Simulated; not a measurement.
**Ca3SiN: a trial structure relaxed**

Aim: relax a trial structure of Ca3SiN and see where it ends.

Method: DFT PBE, scalar-relativistic, plane waves, PAW.

1 further run of the same task is left out (it didn't finish).

### 1 Starting point

The structure is tetragonal, space group P4mm (No. 99). Conventional cell: a = 4.303 Å, b = 4.303 Å, c = 4.323 Å, α = 90.00°, β = 90.00°, γ = 90.00°. Around Ca (site symmetry 4mm) lie 2 N at 2.01 to 2.31 Å. Ca (site symmetry 2mm) has 2 N at 2.16 Å and 4 Si at 3.00 to 3.10 Å and 8 Ca at 3.04 to 3.05 Å as nearest neighbours. Si (site symmetry 4mm) is surrounded by 12 Ca at 3.00 to 3.10 Å. N (site symmetry 4mm) has 6 Ca at 2.01 to 2.31 Å as nearest neighbours.

Coordinates:

```xyz
5
Lattice="4.3030 0.0000 0.0000 0.0000 4.3030 0.0000 0.0000 0.0000 4.3226" Properties=species:S:1:pos:R:3 pbc="T T T"
Ca    2.1515    2.1515    0.0692
Ca    2.1515    0.0000    2.2261
Ca    0.0000    2.1515    2.2261
Si    0.0000    0.0000    0.0000
N     2.1515    2.1515    2.0835
```

Recipe of the guess: species swapped into a database cell of BaTiO3 (P4mm, No. 99), with Si on the Ba sites, N on the Ti sites and Ca on the O sites. Lengths come from tabulated atomic sizes and are only a guess.

### 2 The guess as it stands, on a coarse mesh

File input.yaml:

```yaml
crystal:
  lattice:
    - [4.30301095, 0.0, 0.0]
    - [0.0, 4.30301095, 0.0]
    - [0.0, 0.0, 4.3225908]
  atoms:
    - { symbol: Ca, position: [0.5, 0.5, 0.016] }
    - { symbol: Ca, position: [0.5, 0.0, 0.51499999] }
    - { symbol: Ca, position: [0.0, 0.5, 0.51499999] }
    - { symbol: Si, position: [0.0, 0.0, 0.0] }
    - { symbol: "N", position: [0.5, 0.5, 0.48199999] }
basis:
  ecutwfc: 420
kpoints:
  mp_grid: { grid: [4, 4, 4] }
hamiltonian:
  xc: pbe
scf:
  occupations: { method: gaussian, width: 0.1 }
  lower_state_search: "off"
output:
  forces: true
  stress: true
  eigenvalues: true
```

Launch:

```bash
dft run input.yaml --threads 1 --pin off --max-ram 2560MiB --backend cpu --events-out ev --progress --plain --runs-dir out
```

What it wrote (excerpt; [...] marks lines left out):

```text
[...]
SCF converged after 6 iterations
Free energy (F): -6470.872658 eV
[...]
E sigma→0 (E₀):  -6470.866931 eV
Entropy (-TS):   -0.011454 eV (-2.291 meV/atom)
Fermi energy:    10.109419 eV
[...]
--- Forces (eV/Å), atoms counted from 1 ---
  atom   1  Ca    -0.00000000     0.00000000    -2.05825784
  atom   2  Ca    -0.00000000     0.00000000     0.05889205
  atom   3  Ca     0.00000000     0.00000000     0.05889205
  atom   4  Si     0.00000000     0.00000000     0.50186969
  atom   5  N      0.00000000     0.00000000     1.43850789
[...]
--- Stress (GPa, compression-positive) ---
       35.082731       0.000000       0.000000
        0.000000      35.082731       0.000000
        0.000000       0.000000      37.380248
  P = ⅓ Tr σ = 35.8486 GPa (358.486 kbar)
--- Band table (eV; the first three rows and the last of 18) ---
  k-point 0: bands = ["-28.6493", "-28.3346", "-28.2773", "-10.2858", "-10.2552", "-10.2552", "-9.5685", "-9.5337", "-9.5337", "-9.1971", "-9.1811", "-9.1811", "-2.4220", "2.9586", "10.0314", "10.0314", "10.1264", "11.0464", "11.1059", "11.4037", "11.4037", "11.6896", "12.1786", [...]
[...]
```

Run time: 3.2 s. Hardware: 1 thread of Arm Neoverse V1, shared host; peak memory 0.29 GiB.

From the probe: pressure 35.8 GPa, largest force 2.06 eV/Å, gap on this mesh none (metal). A cheap, loose relaxation comes first.

### 3 Spin check on a coarse mesh

Changes to input.yaml since step 2:

```diff
@@ -10,3 +10,3 @@
     - { symbol: Si, position: [0.0, 0.0, 0.0] }
-    - { symbol: "N", position: [0.5, 0.5, 0.48199999] }
+    - { symbol: "N", position: [0.5, 0.5, 0.48199999], spin: 1.0 }
 basis:
@@ -24 +24,4 @@
   eigenvalues: true
+  populations: true
+magnetization:
+  spin_polarized: true
```

Launch:

```bash
dft run input.yaml --threads 1 --pin off --max-ram 2560MiB --backend cpu --events-out ev --progress --plain --runs-dir out
```

What it wrote (excerpt; [...] marks lines left out):

```text
[...]
SCF converged after 18 iterations
Magnetization: -0.0000 μB (19.5000 up, 19.5000 down)
Absolute magnetization: 0.0000 μB (∫|ρ↑−ρ↓|, with the PAW one-centre terms)
Spin contamination: 0.0000 ħ² per cell (⟨S²⟩ above its minimum at these occupations)
Per-site moments (μB) at R_I (Å): [(-2.513696393985763e-7, 0.830909998699313), (-7.254342706239037e-8, 0.8894444669150775), (-7.254342725172732e-8, 0.8894444669150775), (-1.8942112386947035e-6, 1.2391561796520618), (-9.01423432775283e-7, 0.830909998699313)]
Free energy (F): -6470.872658 eV
[...]
E sigma→0 (E₀):  -6470.866932 eV
Entropy (-TS):   -0.011453 eV (-2.291 meV/atom)
Fermi energy:    10.109441 eV
[...]
--- Forces (eV/Å), atoms counted from 1 ---
  atom   1  Ca    -0.00000000     0.00000000    -2.05833914
  atom   2  Ca    -0.00000000     0.00000000     0.05898408
  atom   3  Ca     0.00000000     0.00000000     0.05898408
  atom   4  Si     0.00000000     0.00000000     0.50182473
  atom   5  N      0.00000000     0.00000000     1.43853350
[...]
--- Stress (GPa, compression-positive) ---
       35.082754       0.000000       0.000000
        0.000000      35.082754       0.000000
        0.000000       0.000000      37.380300
  P = ⅓ Tr σ = 35.8486 GPa (358.486 kbar)
--- Band table (eV; the first three rows and the last of 36) ---
  k-point 0 ↑: bands = ["-28.6494", "-28.3346", "-28.2773", "-10.2858", "-10.2552", "-10.2552", "-9.5685", "-9.5337", "-9.5337", "-9.1972", "-9.1811", "-9.1811", "-2.4221", "2.9586", "10.0314", "10.0314", "10.1264", "11.0464", "11.1059", "11.4037", "11.4037", "11.6896", "12.1786", [...]
--- Löwdin populations: 5 sites ---
  site symbol       q [e]    m [muB]
     0     Ca      8.4091    -0.0000
     1     Ca      8.4120     0.0000
     2     Ca      8.4120     0.0000
     3     Si      5.7864    -0.0000
     4      N      6.8235    -0.0000
  spilling = 0.029671 (of n_electrons = 39.000000)
```

It took 15 s on 1 thread of Arm Neoverse V1, shared host; peak memory 0.32 GiB.

Site by site:

```tsv
atom	Löwdin electrons
Ca1	8.41
Ca2	8.41
Ca3	8.41
Si4	5.79
N5	6.82
```

The Löwdin counts miss 1.16 of the 39 electrons, which the atomic orbitals do not span, so they are no charges.

The same cell is solved with trial moments on N. The largest site moment that stays is 0.00 μB and the cell's total 0.00 μB. The workflow keeps spin only above 0.25 μB on a site, so the next run goes without spin.

### 4 Rough relaxation on the coarse mesh

Changes to input.yaml since step 3:

```diff
@@ -10,3 +10,3 @@
     - { symbol: Si, position: [0.0, 0.0, 0.0] }
-    - { symbol: "N", position: [0.5, 0.5, 0.48199999], spin: 1.0 }
+    - { symbol: "N", position: [0.5, 0.5, 0.48199999] }
 basis:
@@ -24,4 +24,6 @@
   eigenvalues: true
-  populations: true
-magnetization:
-  spin_polarized: true
+relax:
+  adjacent_minimum: "off"
+  f_tol: 0.04
+  max_steps: 70
+  cell: { stress_tol: 0.4 }
```

Launch:

```bash
dft run input.yaml --threads 1 --pin off --max-ram 2560MiB --backend cpu --events-out ev --progress --plain --runs-dir out
```

What it wrote:

```text
Warning: RAYON_NUM_THREADS=1 ignored (pool sized by the plan → 1); use --threads N
Engine: dft, aarch64-unknown-linux-gnu
Pseudopotentials: kind: paw
Pseudopotential: Ca, paw, valence charge 10, recommended cutoff 420 eV (normal), Ca.paw
Pseudopotential: Si, paw, valence charge 4, recommended cutoff 420 eV (normal), Si.paw
Pseudopotential: N, paw, valence charge 5, recommended cutoff 420 eV (normal), N.paw
Functional definition: PBE
  parameter kappa = 0.804
  parameter beta = 0.06672455060314922
  exchange = pbe_x(kappa = kappa, mu = beta*pi^2/3)
  correlation = pbe_c(beta = beta)
Crystal: 5 atoms, lattice volume = 80.037 Å³
Basis set: ecut = 420 eV, 1559 PW (Γ), exchange–correlation on 60×60×60 points (8 copies of the dense FFT grid, shifted against one another)
Bands: 25, of which v1, the nominal top of the filled ones, is band 20 counted from 1 (19 counted from 0)
Symmetry: 8 space group operations
Space group: P4mm (ITA 99), of the structure as read, at distance tolerance 4.3e-5 Å
k-points: 18 of 64 (time reversal used)
Non-local potential: Ca, projectors of the file, l = 0: 3, l = 1: 2, l = 2: 2
Non-local potential: Si, projectors of the file, l = 0: 2, l = 1: 2, l = 2: 2
Non-local potential: N, projectors of the file, l = 0: 2, l = 1: 2, l = 2: 1
PAW form: soft (Blöchl's): semilocal exchange-correlation on the pseudo side does not see the compensation charge
PAW one-centre angular grid: Ca, 110 points (default); XC on 64 Gauss nodes
PAW one-centre angular grid: Si, 110 points (default); XC on 64 Gauss nodes
PAW one-centre angular grid: N, 110 points (default); XC on 64 Gauss nodes
Initial density: superposition of atomic densities (neutral atoms: chi_scale 0, normalization atom), corrected by the library's trained network
Initial wavefunctions: pseudopotential atomic-orbital guess
Functional: x = pbe(κ = 0.804, μ = 0.2195149727645171), c = pbe(β = 0.06672455060314922)
SCF iter   1: F=—  HF=-6470.872133 eV  |F-HF|=—  |Δ(HF+E_count)|=         —  Δρ=2.54e-3  dr2=4.83e-3  ethr=1.77e-3  ⟨swp⟩=6.7  Hψ=2210  notcnv=0
preconditioner: auto → Kerker (q_TF=auto, 2.420 Å⁻¹)  [metal: Δε(μ)=0.103 eV  Ē_g=15.780 eV  σ=0.100 eV  W_gap=0.48  n_scr=18 (ndim 8)  ℏωp=23.8 eV  f_vac=0.000  D(μ)=2.21/eV (n_scr^D=18)]
SCF iter   2: F=—  HF=-6470.872578 eV  |F-HF|=—  |Δ(HF+E_count)|=   4.45e-4  Δρ=1.50e-3  dr2=2.38e-3  ethr=1.24e-5  ⟨swp⟩=2.4  Hψ=774  notcnv=0
SCF iter   3: F=—  HF=-6470.872326 eV  |F-HF|=—  |Δ(HF+E_count)|=   2.52e-4  Δρ=3.47e-4  dr2=1.28e-4  ethr=6.09e-6  ⟨swp⟩=2.0  Hψ=555  notcnv=0  defer=1
SCF iter   4: F=—  HF=-6470.872313 eV  |F-HF|=—  |Δ(HF+E_count)|=   1.33e-5  Δρ=1.16e-4  dr2=1.84e-5  ethr=3.29e-7  ⟨swp⟩=2.1  Hψ=575  notcnv=0  defer=1
SCF iter   5: F=—  HF=-6470.872658 eV  |F-HF|=—  |Δ(HF+E_count)|=   3.45e-4  Δρ=3.50e-5  dr2=1.45e-6  ethr=4.71e-8  ⟨swp⟩=2.0  Hψ=722  notcnv=0  defer=1
SCF iter   6: F=-6470.872658 eV  HF=-6470.872658 eV  |F-HF|=9.96e-9  |Δ(HF+E_count)|=   2.24e-8  Δρ=6.87e-6  dr2=4.38e-8  ethr=2.56e-10  ⟨swp⟩=6.8  Hψ=2425  notcnv=0
SCF 1 converged in 6 iterations: F = -6470.872658 eV  dr2 = 4.38e-8
relax step   1: F+E_penalty+E_count = -6470.87265787 eV  Δ(F+E_penalty+E_count) = +0.000e0 eV  max|allowed force component| = 2.058e0 eV/Å  Δτ_max = 0.0000 Å  P = +35.849 GPa  Ω = 80.037 Å³  (6 SCF iters, dr2 threshold 1.00e-7 eV, accepted)
Crystal: 5 atoms, lattice volume = 92.368 Å³
Basis set: ecut = 420 eV, 1823 PW (Γ), exchange–correlation on 60×60×60 points (8 copies of the dense FFT grid, shifted against one another)
Initial density: handed on by an earlier stage of this run
Initial wavefunctions: those handed on with the density
SCF iter   1: F=—  HF=-6472.948635 eV  |F-HF|=—  |Δ(HF+E_count)|=         —  Δρ=3.22e-2  dr2=1.90e0  ethr=3.10e-3  ⟨swp⟩=7.2  Hψ=2022  notcnv=0
preconditioner: auto → Kerker (q_TF=auto, 2.363 Å⁻¹)  [metal: Δε(μ)=0.092 eV  Ē_g=15.647 eV  σ=0.100 eV  W_gap=0.45  n_scr=18 (ndim 8)  ℏωp=22.2 eV  f_vac=0.000  D(μ)=3.26/eV (n_scr^D=26)]
SCF iter   2: F=—  HF=-6472.814912 eV  |F-HF|=—  |Δ(HF+E_count)|=   1.34e-1  Δρ=1.36e-2  dr2=3.58e-1  ethr=3.10e-3  ⟨swp⟩=1.1  Hψ=598  notcnv=0
SCF iter   3: F=—  HF=-6472.780412 eV  |F-HF|=—  |Δ(HF+E_count)|=   3.45e-2  Δρ=3.48e-3  dr2=3.03e-2  ethr=9.18e-4  ⟨swp⟩=1.9  Hψ=470  notcnv=0  defer=10
SCF iter   4: F=—  HF=-6472.776938 eV  |F-HF|=—  |Δ(HF+E_count)|=   3.47e-3  Δρ=4.52e-4  dr2=2.97e-4  ethr=7.76e-5  ⟨swp⟩=2.0  Hψ=507  notcnv=0  defer=10
SCF iter   5: F=—  HF=-6472.776967 eV  |F-HF|=—  |Δ(HF+E_count)|=   2.84e-5  Δρ=1.81e-4  dr2=7.69e-5  ethr=7.63e-7  ⟨swp⟩=2.0  Hψ=707  notcnv=0  defer=20
SCF iter   6: F=—  HF=-6472.776960 eV  |F-HF|=—  |Δ(HF+E_count)|=   6.86e-6  Δρ=5.32e-5  dr2=6.85e-6  ethr=1.97e-7  ⟨swp⟩=1.5  Hψ=441  notcnv=0  defer=20
SCF iter   7: F=-6472.776959 eV  HF=-6472.776959 eV  |F-HF|=2.79e-7  |Δ(HF+E_count)|=   9.37e-7  Δρ=1.50e-5  dr2=3.39e-7  ethr=1.28e-9  ⟨swp⟩=7.6  Hψ=2372  notcnv=0
SCF 2 converged in 7 iterations: F = -6472.776959 eV  dr2 = 3.39e-7
relax step   2: F+E_penalty+E_count = -6472.77695870 eV  Δ(F+E_penalty+E_count) = -1.904e0 eV  max|allowed force component| = 1.016e0 eV/Å  Δτ_max = 0.0303 Å  P = +14.805 GPa  Ω = 92.368 Å³  energy of the carried Pulay correction = -8.200e-3 eV  (7 SCF iters, dr2 threshold 5.00e-7 eV, accepted)
Crystal: 5 atoms, lattice volume = 104.625 Å³
Basis set: ecut = 420 eV, 2055 PW (Γ), exchange–correlation on 60×60×60 points (8 copies of the dense FFT grid, shifted against one another)
iter 1 solved again at ethr=2.15e-3 eV; its pass at ethr=3.10e-3 eV (dr2=8.38e-1 eV) is discarded
SCF iter   1: F=—  HF=-6473.480658 eV  |F-HF|=—  |Δ(HF+E_count)|=         —  Δρ=2.01e-2  dr2=8.42e-1  ethr=2.15e-3  ⟨swp⟩=1.0  Hψ=2770  notcnv=0
preconditioner: auto → Resta (q_TF=auto, 2.315 Å⁻¹)  ε∞=2.8  [insulator: Δε(μ)=0.146 eV  Ē_g=15.592 eV  σ=0.100 eV  W_gap=0.59  n_scr=26 (ndim 8)  ℏωp=20.8 eV  f_vac=0.000  D(μ)=3.38/eV (n_scr^D=26)  ε∞_Penn≈2.8]
SCF iter   2: F=—  HF=-6473.403194 eV  |F-HF|=—  |Δ(HF+E_count)|=   7.75e-2  Δρ=8.06e-3  dr2=1.31e-1  ethr=2.15e-3  ⟨swp⟩=1.0  Hψ=450  notcnv=0
preconditioner: auto → Kerker (q_TF=auto, 2.315 Å⁻¹)  [metal: Δε(μ)=0.018 eV  Ē_g=6.178 eV  σ=0.100 eV  W_gap=0.10  n_scr=26 (ndim 8)  ℏωp=14.1 eV  f_vac=0.000  D(μ)=3.14/eV (n_scr^D=26)]
SCF iter   3: F=—  HF=-6473.391321 eV  |F-HF|=—  |Δ(HF+E_count)|=   1.19e-2  Δρ=2.08e-3  dr2=1.12e-2  ethr=3.36e-4  ⟨swp⟩=1.7  Hψ=520  notcnv=0
SCF iter   4: F=—  HF=-6473.390689 eV  |F-HF|=—  |Δ(HF+E_count)|=   6.32e-4  Δρ=4.49e-4  dr2=6.16e-4  ethr=2.88e-5  ⟨swp⟩=1.9  Hψ=613  notcnv=0
SCF iter   5: F=—  HF=-6473.390581 eV  |F-HF|=—  |Δ(HF+E_count)|=   1.08e-4  Δρ=2.40e-4  dr2=1.06e-4  ethr=1.58e-6  ⟨swp⟩=2.4  Hψ=666  notcnv=0
SCF iter   6: F=—  HF=-6473.390608 eV  |F-HF|=—  |Δ(HF+E_count)|=   2.66e-5  Δρ=5.42e-5  dr2=4.37e-6  ethr=2.71e-7  ⟨swp⟩=2.0  Hψ=557  notcnv=0
SCF iter   7: F=-6473.390608 eV  HF=-6473.390608 eV  |F-HF|=5.28e-8  |Δ(HF+E_count)|=   2.51e-7  Δρ=9.94e-6  dr2=1.38e-7  ethr=1.28e-9  ⟨swp⟩=9.1  Hψ=2181  notcnv=0
SCF 3 converged in 7 iterations: F = -6473.390608 eV  dr2 = 1.38e-7
relax step   3: F+E_penalty+E_count = -6473.39060779 eV  Δ(F+E_penalty+E_count) = -6.136e-1 eV  max|allowed force component| = 1.270e0 eV/Å  Δτ_max = 0.0949 Å  P = +3.207 GPa  Ω = 104.625 Å³  energy of the carried Pulay correction = -1.528e-2 eV  (7 SCF iters, dr2 threshold 5.00e-7 eV, accepted)
[... 12 lines left out ...]
relax step   4: F+E_penalty+E_count = -6473.47553675 eV  Δ(F+E_penalty+E_count) = -8.493e-2 eV  max|allowed force component| = 3.893e-1 eV/Å  Δτ_max = 0.1230 Å  P = -0.161 GPa  Ω = 109.217 Å³  energy of the carried Pulay correction = -1.769e-2 eV  (7 SCF iters, dr2 threshold 5.00e-7 eV, accepted)
[... 11 lines left out ...]
relax step   5: F+E_penalty+E_count = -6473.50705928 eV  Δ(F+E_penalty+E_count) = -3.152e-2 eV  max|allowed force component| = 2.293e-3 eV/Å  Δτ_max = 0.0649 Å  P = +0.094 GPa  Ω = 108.841 Å³  energy of the carried Pulay correction = -1.750e-2 eV  (6 SCF iters, dr2 threshold 5.00e-7 eV, accepted)
[... 11 lines left out ...]
relax step   6: F+E_penalty+E_count = -6473.58452649 eV  Δ(F+E_penalty+E_count) = -7.747e-2 eV  max|allowed force component| = 2.156e-3 eV/Å  Δτ_max = 0.0000 Å  P = +0.910 GPa  Ω = 108.841 Å³  stress off target by 9.11e-1 GPa  SCF on the basis re-selected at this cell (its energy is not comparable with the rows above)  (6 SCF iters)
[... 12 lines left out ...]
relax step   7: F+E_penalty+E_count = -6473.58828059 eV  Δ(F+E_penalty+E_count) = -3.754e-3 eV  max|allowed force component| = 1.460e-3 eV/Å  Δτ_max = 0.0005 Å  P = +0.054 GPa  Ω = 110.409 Å³  energy of the carried Pulay correction = -9.122e-4 eV  (6 SCF iters, dr2 threshold 5.00e-7 eV, accepted)
Basis set: ecut = 420 eV, 2109 PW (Γ), exchange–correlation on 72×72×72 points (8 copies of the dense FFT grid, shifted against one another)
iter 1 solved again at ethr=7.00e-7 eV; its pass at ethr=3.10e-3 eV (dr2=2.73e-4 eV) is discarded
SCF iter   1: F=—  HF=-6473.589095 eV  |F-HF|=—  |Δ(HF+E_count)|=         —  Δρ=3.94e-5  dr2=3.30e-7  ethr=7.00e-7  ⟨swp⟩=2.9  Hψ=3426  notcnv=0
eigensolver tolerance schedule: the retry pair's looser diagonalisation over-reported the residual by 825.83 of it (diagonalisation noise at 0.23 of the residual, at the tolerance the schedule requests for it); recorded, not acted on — ethr = c·dr2/N_el stays at c = 1.0e-1
preconditioner: auto → Kerker (q_TF=auto, 2.294 Å⁻¹)  [metal: Δε(μ)=0.068 eV  Ē_g=6.101 eV  σ=0.100 eV  W_gap=0.34  n_scr=26 (ndim 8)  ℏωp=13.7 eV  f_vac=0.000  D(μ)=2.99/eV (n_scr^D=18)]
SCF iter   2: F=—  HF=-6473.589257 eV  |F-HF|=—  |Δ(HF+E_count)|=   1.62e-4  Δρ=1.97e-5  dr2=9.14e-8  ethr=8.47e-10  ⟨swp⟩=2.1  Hψ=801  notcnv=0
SCF iter   3: F=—  HF=-6473.589257 eV  |F-HF|=—  |Δ(HF+E_count)|=   2.06e-7  Δρ=9.11e-6  dr2=1.44e-8  ethr=2.34e-10  ⟨swp⟩=2.0  Hψ=558  notcnv=0
SCF iter   4: F=-6473.589257 eV  HF=-6473.589257 eV  |F-HF|=1.93e-10  |Δ(HF+E_count)|=   5.91e-8  Δρ=9.34e-7  dr2=1.23e-9  ethr=8.21e-12  ⟨swp⟩=4.6  Hψ=1545  notcnv=0
SCF 8 converged in 4 iterations: F = -6473.589257 eV  dr2 = 1.23e-9
relax step   8: F+E_penalty+E_count = -6473.58925704 eV  Δ(F+E_penalty+E_count) = -9.764e-4 eV  max|allowed force component| = 1.468e-3 eV/Å  Δτ_max = 0.0000 Å  P = +0.056 GPa  Ω = 110.409 Å³  stress off target by 7.01e-2 GPa  SCF on the basis re-selected at this cell (its energy is not comparable with the rows above)  (4 SCF iters)
basis re-selected at this cell: Δ(F+E_penalty+E_count) = -9.764e-4 eV, ΔP = +0.002 GPa vs the last step (what re-selecting the basis moved, of the pressure what is left beyond the Pulay correction that the steps carried, after the strain that the cell walked since its last selection, with what the two solves' SCF thresholds leave and, on support functions, any second-order correction that the steps lacked; it is no measure of the basis error at this ecutwfc). The dense FFT grid was sized anew with the basis: this SCF ran on 36×36×36 points, the steps before it on 32×32×32, so part of this shift can come from that change (see relax.cell in the input reference). This SCF's stress stands 7.01e-2 GPa from its target on what of the cell is left free (relax.cell.stress_tol is 4.00e-1 GPa) and its largest allowed force component is 1.47e-3 eV/Å (relax.f_tol is 4.00e-2 eV/Å): within both
SCF converged after 4 iterations
Free energy (F): -6473.589257 eV
Harris-Foulkes:  -6473.589257 eV  (|F-HF|=1.93e-10)
Internal energy: -6473.574292 eV  (E = F + TS)
E sigma→0 (E₀):  -6473.581775 eV
Entropy (-TS):   -0.014965 eV (-2.993 meV/atom)
Fermi energy:    6.774101 eV
--- Per-component energies (eV) ---
  E_band       = -394.659283
  E_kinetic    = 1004.488163
  E_local      = -2631.433940  (includes V_loc(G=0)·N_el)
  E_nonlocal   = 262.027315
  E_hartree    = 911.144676
  E_xc         = -527.777830
  E_vxc        = -637.747225  (∫ρ·V_xc dr)
  E_paw        = -3214.284384  (= ΣΔE_a)
  E_vpaw       = -214.283661  (= ΣTr[D̂ρ^β])
  E_aug_tail   = 0.000081  (compensation charges beyond the density's cutoff)
  E_ewald      = -2277.738374
  E_smearing   = -0.014965  (= −TS)
  E_closure    = -0.000000  (closes the sum)
  Σ components = -6473.589257   (vs F -6473.589257, Δ=0.00e0)
--- Forces (eV/Å), atoms counted from 1 ---
  atom   1  Ca     0.00000000    -0.00000000     0.00146802
  atom   2  Ca     0.00000000     0.00000000     0.00045615
  atom   3  Ca     0.00000000    -0.00000000     0.00045615
  atom   4  Si    -0.00000000     0.00000000    -0.00100326
  atom   5  N     -0.00000000     0.00000000    -0.00137712
  max |Σ_I F_I| component: 5.78e-8 eV/Å
--- Stress (GPa, compression-positive) ---
        0.048898      -0.000000      -0.000000
       -0.000000       0.048898       0.000000
       -0.000000       0.000000       0.070142
  P = ⅓ Tr σ = 0.0560 GPa (0.560 kbar)
--- Band table (eV; the first three rows and the last of 18) ---
  k-point 0: bands = ["-32.9741", "-32.8836", "-32.8822", "-14.2052", "-14.2049", "-14.2049", "-14.0220", "-14.0210", "-14.0210", "-13.7390", "-13.7390", "-13.7378", "-5.1271", "0.1831", "6.1699", "6.1699", "6.1722", "7.8074", "7.8074", "7.8085", "7.9113", "7.9119", "8.9830", "8.9840", "8.9840"]
  k-point 1: bands = ["-32.9626", "-32.8936", "-32.8835", "-14.1739", "-14.1739", "-14.1700", "-14.0326", "-14.0326", "-14.0266", "-13.8129", "-13.7592", "-13.7592", "-4.9414", "0.3774", "5.3607", "6.1478", "6.1478", "6.1578", "7.1592", "7.1592", "8.3444", "9.0103", "9.2236", "10.1105", "10.1105"]
  k-point 2: bands = ["-32.9443", "-32.9116", "-32.8833", "-14.1286", "-14.1286", "-14.1108", "-14.0573", "-14.0573", "-14.0312", "-13.9113", "-13.7806", "-13.7806", "-4.7459", "0.6026", "4.7840", "5.2235", "6.1439", "6.1439", "6.7765", "6.7765", "8.9725", "9.6131", "10.1517", "10.6115", "10.7035"]
  k-point 17: bands = ["-32.9129", "-32.9129", "-32.9110", "-14.3941", "-14.2331", "-14.2326", "-14.2326", "-13.8976", "-13.8966", "-13.8966", "-13.6458", "-13.6441", "-4.0381", "0.8972", "4.5553", "4.5553", "4.5556", "6.0839", "6.0848", "6.0848", "9.5209", "9.5231", "9.5231", "10.9628", "10.9644"]
--- Relaxed structure (6 steps of the walk, 6 accepted, 2 SCFs on fresh bases) ---
  F+E_penalty+E_count = -6473.58925704 eV   max|allowed force component| = 1.468e-3 eV/Å   (the final SCF, on the basis selected at the relaxed cell)
  cell:  # Å, volume = 110.4094 Å³
    - [4.797869577209868, 0.0, 5.233011668998428e-32]
    - [0.0, 4.797869577209869, 0.0]
    - [5.256823270855318e-32, 0.0, 4.796333153179179]
  atoms:
    - { symbol: Ca, position: [0.5, 0.5000000000000001, 0.005559052084439054] }
    - { symbol: Ca, position: [0.5, 0.0, 0.5055686781479226] }
    - { symbol: Ca, position: [5.874451823108308e-34, 0.5000000000000001, 0.5055686781479226] }
    - { symbol: Si, position: [-2.7973580110039515e-34, 0.0, 0.005669536371271164] }
    - { symbol: N, position: [0.5, 0.5000000000000001, 0.5056340252484446] }
```

It took 33 s on 1 thread of Arm Neoverse V1, shared host; peak memory 0.34 GiB.

The steps of the relaxation:

```csv
step,energy from step 1 (eV/cell),largest force component (eV/Å),pressure (GPa),volume (Å³)
1,0.0000,2.0582,35.85,80.04
2,-1.9043,1.0160,14.80,92.37
3,-2.5179,1.2697,3.21,104.63
4,-2.6029,0.3893,-0.16,109.22
5,-2.6344,0.0023,0.09,108.84
6,-2.7119,0.0022,0.91,108.84
7,-2.7156,0.0015,0.05,110.41
8,-2.7166,0.0015,0.06,110.41
```

Step 1 is the start. Steps 6, 8 each repeat the geometry before them on a plane-wave basis chosen anew, so the energy can jump there without any move.

|  | before | after | change |
| --- | --- | --- | --- |
| a (Å) | 4.303 | 4.798 | +11.5 % |
| b (Å) | 4.303 | 4.798 | +11.5 % |
| c (Å) | 4.323 | 4.796 | +11.0 % |
| volume (Å³/atom) | 16.01 | 22.08 | +37.9 % |
| shortest distance (Å) | 2.014 | 2.398 | +19.0 % |
| space group (0.01 Å) | P4mm | Pm-3m | changed |

Forces and stress were held to the start's 8 operations: a distortion of lower symmetry was not tested.

(Part 1 of 2 ends here.)
